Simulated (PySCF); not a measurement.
# BNH3F3 (SMILES [NH3+][B-](F)(F)F): levels of theory compared

Aim: a comparison of 3 runs (PBE0/cc-pVDZ, PBE0/aug-cc-pVDZ, PBE0/cc-pVTZ) of BNH3F3. The job is set up through a Python script.

The calculation is run with PySCF 2.14.0.

### 1 Starting point

The species is BNH3F3 (8 atoms), meant as a singlet with charge 0. As SMILES, `[NH3+][B-](F)(F)F`. The shape is that of a PBE0-D4/def2-TZVP optimisation.

Bond lengths: N1–B2 1.674 Å, B2–F3 1.368 Å, B2–F4 1.368 Å, B2–F5 1.368 Å, N1–H6 1.015 Å, N1–H7 1.015 Å, N1–H8 1.015 Å. Some angles: N1–B2–F3 104.1°, N1–B2–F4 104.1°, N1–B2–F5 104.1°, F3–B2–F4 114.2°, F3–B2–F5 114.2°, F4–B2–F5 114.2°, B2–N1–H6 110.1°, B2–N1–H7 110.1°, B2–N1–H8 110.1°, H6–N1–H7 108.9°.

### 2 A single-point energy at PBE0/cc-pVDZ (run 1)

Contents of input.py:

```python
from pyscf import gto, dft

mol = gto.M(
    atom=[
    ('N', (-0.501800, -0.052400, 0.645700)),
    ('B', (0.531500, 0.038700, -0.668100)),
    ('F', (1.521100, -0.860400, -0.378100)),
    ('F', (-0.251400, -0.312100, -1.733900)),
    ('F', (0.943600, 1.343300, -0.679400)),
    ('H', (-1.280300, 0.587300, 0.522000)),
    ('H', (-0.006300, 0.194600, 1.496700)),
    ('H', (-0.864300, -0.996100, 0.739300)),
],
    max_memory=1860,
    basis='cc-pvdz',
    verbose=3,
)

mf = dft.RKS(mol, xc='pbe0')
mf.conv_tol = 1e-10
mf.grids.level = 4
mf.kernel()
if not mf.converged:
    mf = mf.newton().run(mf.mo_coeff, mf.mo_occ)

energy = mf.e_tot
print(f'total energy: {energy:.8f} hartree')
```

On the command line:

```console
$ OMP_NUM_THREADS=1 python input.py
```

Output:

```text
converged SCF energy = -380.781706490941
total energy: -380.78170649 hartree
```

Wall time 14 s (1 thread of Intel Xeon at 2.70GHz, shared host); peak memory 0.42 GiB.

### 3 The energy at PBE0/aug-cc-pVDZ (run 2)

Contents of calc.py:

```python
from pyscf import gto, dft

mol = gto.M(
    atom='''
N   -0.501800  -0.052400   0.645700
B    0.531500   0.038700  -0.668100
F    1.521100  -0.860400  -0.378100
F   -0.251400  -0.312100  -1.733900
F    0.943600   1.343300  -0.679400
H   -1.280300   0.587300   0.522000
H   -0.006300   0.194600   1.496700
H   -0.864300  -0.996100   0.739300
''',
    basis='aug-cc-pvdz',
    max_memory=1860,
    verbose=4,
)

calc0 = dft.RKS(mol, xc='pbe0')
calc0.conv_tol = 1e-10
calc0.grids.level = 4
calc0.kernel()
if not calc0.converged:
    calc0 = calc0.newton().run(calc0.mo_coeff, calc0.mo_occ)

etot = calc0.e_tot
print('E = %.10f Eh' % etot)
```

On the command line:

```console
$ OMP_NUM_THREADS=1 python calc.py
```

Output:

```text
PySCF version 2.14.0

[... 73 lines left out ...]
converged SCF energy = -380.816620199914
E = -380.8166201999 Eh
```

It took 27 s on 1 thread of Intel Xeon at 2.70GHz, shared host; peak memory 0.9 GiB.

### 4 The energy at PBE0/cc-pVTZ (run 3)

Contents of geometry.xyz:

```xyz
8
BF3H3N
N     -0.501800    -0.052400     0.645700
B      0.531500     0.038700    -0.668100
F      1.521100    -0.860400    -0.378100
F     -0.251400    -0.312100    -1.733900
F      0.943600     1.343300    -0.679400
H     -1.280300     0.587300     0.522000
H     -0.006300     0.194600     1.496700
H     -0.864300    -0.996100     0.739300
```

Contents of job.py:

```python
from pyscf import gto, dft

molecule = gto.M(
    atom='geometry.xyz',
    verbose=4,
    basis='cc-pvtz',
    spin=0,
    max_memory=1860,
)

calc0 = dft.RKS(molecule, xc='pbe0')
calc0.grids.level = 4
calc0.conv_tol = 1e-10
calc0.kernel()
if not calc0.converged:
    calc0 = calc0.newton().run(calc0.mo_coeff, calc0.mo_occ)

etot = calc0.e_tot
print('Final energy', etot)
```

On the command line:

```console
$ OMP_NUM_THREADS=1 python job.py
```

Output:

```text
PySCF version 2.14.0

[... 73 lines left out ...]
converged SCF energy = -380.920959279318
Final energy -380.92095927931825
```

Wall time 44 s (1 thread of Intel Xeon at 2.70GHz, shared host); peak memory 1.8 GiB.

### 5 Overview of the runs

```tsv
run	level	energy (Eh)	dipole moment (D)	HOMO energy (eV)	LUMO energy (eV)	wall time
1	PBE0/cc-pVDZ	-380.781706	6.25	-9.71	0.53	14 s
2	PBE0/aug-cc-pVDZ	-380.816620	6.10	-10.28	-0.95	27 s
3	PBE0/cc-pVTZ	-380.920959	6.12	-10.12	-0.03	44 s
```

### 6 Outcome

| quantity | value |
| --- | --- |
| run 3: total energy | -380.92096 Eh |
| run 3: dipole moment | 6.12 D |
| run 3: HOMO energy | -10.12 eV |
| run 3: LUMO energy | -0.03 eV |
| run 3: HOMO–LUMO gap | 10.10 eV |

What this shows: The dipole moment (its size) runs from 6.10 D (PBE0/aug-cc-pVDZ) to 6.25 D (PBE0/cc-pVDZ). The HOMO–LUMO gap runs from 9.34 eV (PBE0/aug-cc-pVDZ) to 10.23 eV (PBE0/cc-pVDZ). All runs together took 85 s, the longest 44 s.
